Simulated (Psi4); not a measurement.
**C3H7Br (1-bromopropane) at SVWN5/def2-SVP**

Aim: the energy change on altering one bond length of C3H7Br (1-bromopropane) at SVWN5/def2-SVP, from 2 runs. 

Program for the calculation: Psi4 1.11.

3 further runs of the same task are left out: 2 that didn't finish, 1 set aside as unsound or not needed.

### 1 Starting point

The species is C3H7Br (11 atoms), meant as a singlet with charge 0. As SMILES, `CCCBr`. The shape is that of a PBE0-D4/def2-TZVP optimisation. This is one conformer, not always the lowest.

Bond lengths: C1–C2 1.517 Å, C2–C3 1.510 Å, C3–Br4 1.953 Å, C1–H5 1.092 Å, C1–H6 1.092 Å, C1–H7 1.093 Å, C2–H8 1.094 Å, C2–H9 1.098 Å, C3–H10 1.089 Å, C3–H11 1.088 Å. Some angles: C1–C2–C3 114.2°, C2–C3–Br4 112.5°, C1–C2–H8 110.4°, C1–C2–H9 109.7°, C3–C2–H8 109.3°, C3–C2–H9 106.4°, C2–C1–H5 111.0°, C2–C1–H6 110.9°, C2–C1–H7 111.1°, C2–C3–H10 112.1°.

### 2 The energy at SVWN5/def2-SVP

job.inp

```
memory 1.6 GB

molecule {
  0 1
  C
  C 1 r2
  C 2 r3 1 a3
  Br 3 r4 2 a4 1 d4
  H 1 r5 2 a5 3 d5
  H 1 r6 5 a6 2 d6
  H 1 r7 5 a7 6 d7
  H 2 r8 3 a8 4 d8
  H 2 r9 8 a9 3 d9
  H 3 r10 2 a10 8 d10
  H 3 r11 10 a11 2 d11

  r2 = 1.517095
  r3 = 1.509705
  a3 = 114.24409
  r4 = 1.953006
  a4 = 112.50733
  d4 = -65.46335
  r5 = 1.091639
  a5 = 111.02169
  d5 = 61.85437
  r6 = 1.091658
  a6 = 108.02313
  d6 = -121.7945
  r7 = 1.093492
  a7 = 107.81839
  d7 = -116.30075
  r8 = 1.093735
  a8 = 109.25187
  d8 = 58.79154
  r9 = 1.097542
  a9 = 106.40599
  d9 = -114.53879
  r10 = 1.08946
  a10 = 112.14466
  d10 = 177.22403
  r11 = 1.087957
  a11 = 109.36648
  d11 = -125.0295
  symmetry c1
  no_reorient
  no_com
}

set basis def2-SVP
set reference rks
set puream true
set e_convergence 1e-09
set d_convergence 1e-08
set scf_type pk
set dft_radial_points 99
set dft_spherical_points 590

energy('scf', dft_functional={"name": "SVWN5", "x_functionals": {"LDA_X": {}}, "c_functionals": {"LDA_C_VWN": {}}})
print_variables()
```

The run is started by

```sh
$ psi4 -n 1 job.inp job.out
```

job.out:

```text
[...]
  Running in c1 symmetry.
[...]
  Nuclear repulsion =  245.542604748089786
[...]
  Multiplicity = 1
[...]
  Nalpha       = 30
  Nbeta        = 30
[...]
    Number of basis functions: 109
[...]
   @RKS iter   1: -2686.81210254860935   -9.29146e-01   1.53863e-02 ADIIS/DIIS
[...]
   @RKS iter  12: -2687.61153628161628   -1.77351e-11   9.93449e-09 DIIS
[...]
    Orbital Energies [Eh]
    ---------------------
    Doubly Occupied:
       1A   -480.105650     2A    -61.676091     3A    -55.668419
       4A    -55.664214     5A    -55.664110     6A     -9.834063
       7A     -9.796880     8A     -9.777737     9A     -8.356052
      10A     -6.258313    11A     -6.244856    12A     -6.244529
      13A     -2.481512    14A     -2.478084    15A     -2.477837
      16A     -2.467849    17A     -2.467849    18A     -0.750134
      19A     -0.683706    20A     -0.603078    21A     -0.522721
      22A     -0.426015    23A     -0.419644    24A     -0.381212
      25A     -0.348213    26A     -0.324627    27A     -0.314713
      28A     -0.297337    29A     -0.237998    30A     -0.234405
[...]
  @RKS Final Energy: -2687.61153628161628
   => Energetics <=
    Nuclear Repulsion Energy =            245.5426047480897864
    One-Electron Energy =               -4228.5162615421140799
    Two-Electron Energy =                1400.8153797768181903
    DFT Exchange-Correlation Energy =    -105.4532592644099793
    Empirical Dispersion Energy =           0.0000000000000000
    VV10 Nonlocal Energy =                  0.0000000000000000
    Total Energy =                      -2687.6115362816162815
[...]
 Multipole Moments:
 ------------------------------------------------------------------------------------
     Multipole            Electronic (a.u.)      Nuclear  (a.u.)        Total (a.u.)
 ------------------------------------------------------------------------------------
 L = 1.  Multiply by 2.5417464519 to convert [e a0] to [Debye]
 Dipole X            :        -12.1234462           12.7246931            0.6012469
 Dipole Y            :        -14.2202955           14.6737556            0.4534600
 Dipole Z            :          4.9094788           -4.8154676            0.0940112
 Magnitude           :                                                    0.7589216
[...]
```

Run time: 14 s. Hardware: 1 thread of Intel Xeon 6975P-C (Granite Rapids), shared host; peak memory 0.6 GiB.

### 3 The distorted shape: energy and gradient at SVWN5/def2-SVP

run.py

```python
import psi4

psi4.set_memory(1600000000)
psi4.set_num_threads(1)
psi4.core.set_output_file('output.dat', False)

mol = psi4.geometry("""
0 1
C
C 1 1.517095
C 2 3.3214 1 114.24409
Br 3 1.953006 2 112.50733 1 -65.46335
H 1 1.091639 2 111.02169 3 61.85437
H 1 1.091658 5 108.02313 2 -121.7945
H 1 1.093492 5 107.81839 6 -116.30075
H 2 1.093735 1 110.4347 5 -61.76618
H 2 1.097542 8 106.40599 1 118.99963
H 3 1.08946 4 105.25499 2 -122.40733
H 3 1.087957 10 109.36648 4 112.32961
units angstrom
symmetry c1
""")

options = {'basis': 'def2-SVP', 'reference': 'rks', 'puream': True, 'e_convergence': 1e-09, 'd_convergence': 1e-08, 'scf_type': 'pk', 'dft_radial_points': 99, 'dft_spherical_points': 590}
psi4.set_options(options)

E, wfn = psi4.gradient('scf', dft_functional={"name": "SVWN5", "x_functionals": {"LDA_X": {}}, "c_functionals": {"LDA_C_VWN": {}}}, molecule=mol, return_wfn=True)
print('gradient / Eh bohr^-1')
print(E.np.round(6))
print(f'energy = {wfn.energy():.10f} Eh')
```

The run is started by

```sh
$ python run.py
```

output.dat:

```text
[...]
  Running in c1 symmetry.
[...]
  Nuclear repulsion =  198.297694857148457
[...]
  Multiplicity = 1
[...]
  Nalpha       = 30
  Nbeta        = 30
[...]
    Number of basis functions: 109
[...]
   @RKS iter   1: -2686.31702494084630   -9.82393e-01   1.56657e-02 ADIIS/DIIS
[...]
   @RKS iter  20: -2687.41467388285446    0.00000e+00   1.29838e-09 DIIS
[...]
  @RKS Final Energy: -2687.41467388285446
   => Energetics <=
    Nuclear Repulsion Energy =            198.2976948571484570
    One-Electron Energy =               -4133.6256154792281450
    Two-Electron Energy =                1353.1300573916780650
    DFT Exchange-Correlation Energy =    -105.2168106524528923
    Empirical Dispersion Energy =           0.0000000000000000
    VV10 Nonlocal Energy =                  0.0000000000000000
    Total Energy =                      -2687.4146738828544585
[...]
 Multipole Moments:
 ------------------------------------------------------------------------------------
     Multipole            Electronic (a.u.)      Nuclear  (a.u.)        Total (a.u.)
 ------------------------------------------------------------------------------------
 L = 1.  Multiply by 2.5417464519 to convert [e a0] to [Debye]
 Dipole X            :        -12.3374537           12.7246930            0.3872393
 Dipole Y            :        -22.6231945           23.1500463            0.5268517
 Dipole Z            :          8.4219368           -8.6327064           -0.2107696
 Magnitude           :                                                    0.6869868
[...]
  -Total Gradient:
     Atom            X                  Y                   Z
    ------   -----------------  -----------------  -----------------
       1        0.000471500697     0.028130832091    -0.036268242003
       2       -0.005737267411    -0.017745359393     0.034237103870
       3        0.031547832686     0.012821099665     0.010522981148
       4       -0.019857753194    -0.017455370821    -0.001725926495
       5        0.010769031508     0.003779291881     0.006707774417
       6       -0.000311227603    -0.016678116964     0.003260092836
       7       -0.009375300256     0.003732944046     0.006003901428
       8        0.015436457827     0.010187646959    -0.012749743088
       9       -0.012266209178     0.011426261925    -0.011944123595
      10       -0.011881637077    -0.003007901671     0.014753169402
      11        0.001206333893    -0.015185734650    -0.012804996958
[...]
```

The script printed:

```text
gradient / Eh bohr^-1
[[ 0.000472  0.028131 -0.036268]
 [-0.005737 -0.017745  0.034237]
 [ 0.031548  0.012821  0.010523]
 [-0.019858 -0.017455 -0.001726]
 [ 0.010769  0.003779  0.006708]
 [-0.000311 -0.016678  0.00326 ]
 [-0.009375  0.003733  0.006004]
 [ 0.015436  0.010188 -0.01275 ]
 [-0.012266  0.011426 -0.011944]
 [-0.011882 -0.003008  0.014753]
 [ 0.001206 -0.015186 -0.012805]]
energy = -2687.4146738829 Eh
```

Run time: 20 s. Hardware: 1 thread of Intel Xeon 6975P-C (Granite Rapids), shared host; peak memory 0.59 GiB.

### 4 What came out

At SVWN5/def2-SVP:

```
                                                         quantity           value
                                        first shape: total energy  -2687.61154 Eh
                                       first shape: dipole moment          1.93 D
                                         first shape: HOMO energy        -6.38 eV
                                         first shape: LUMO energy        -0.74 eV
                                       first shape: HOMO–LUMO gap         5.64 eV
                                    distorted shape: total energy  -2687.41467 Eh
                                   distorted shape: dipole moment          1.75 D
                                     distorted shape: HOMO energy        -5.13 eV
                                     distorted shape: LUMO energy        -4.10 eV
                                   distorted shape: HOMO–LUMO gap         1.03 eV
                        distorted shape: largest force on an atom      2.360 eV/Å
energy change with the C2–C3 bond stretched from 1.510 to 3.321 Å        5.357 eV
```

One bond (distorted shape) is far stretched, which a spin-restricted single reference describes badly; a broken-symmetry solution may lie lower. With the C2–C3 bond stretched from 1.510 to 3.321 Å the energy rises by 5.36 eV (124 kcal/mol). The first shape isn't relaxed at this level, so the change isn't measured from a minimum. A restricted reference can't describe the breaking bond well at this length.
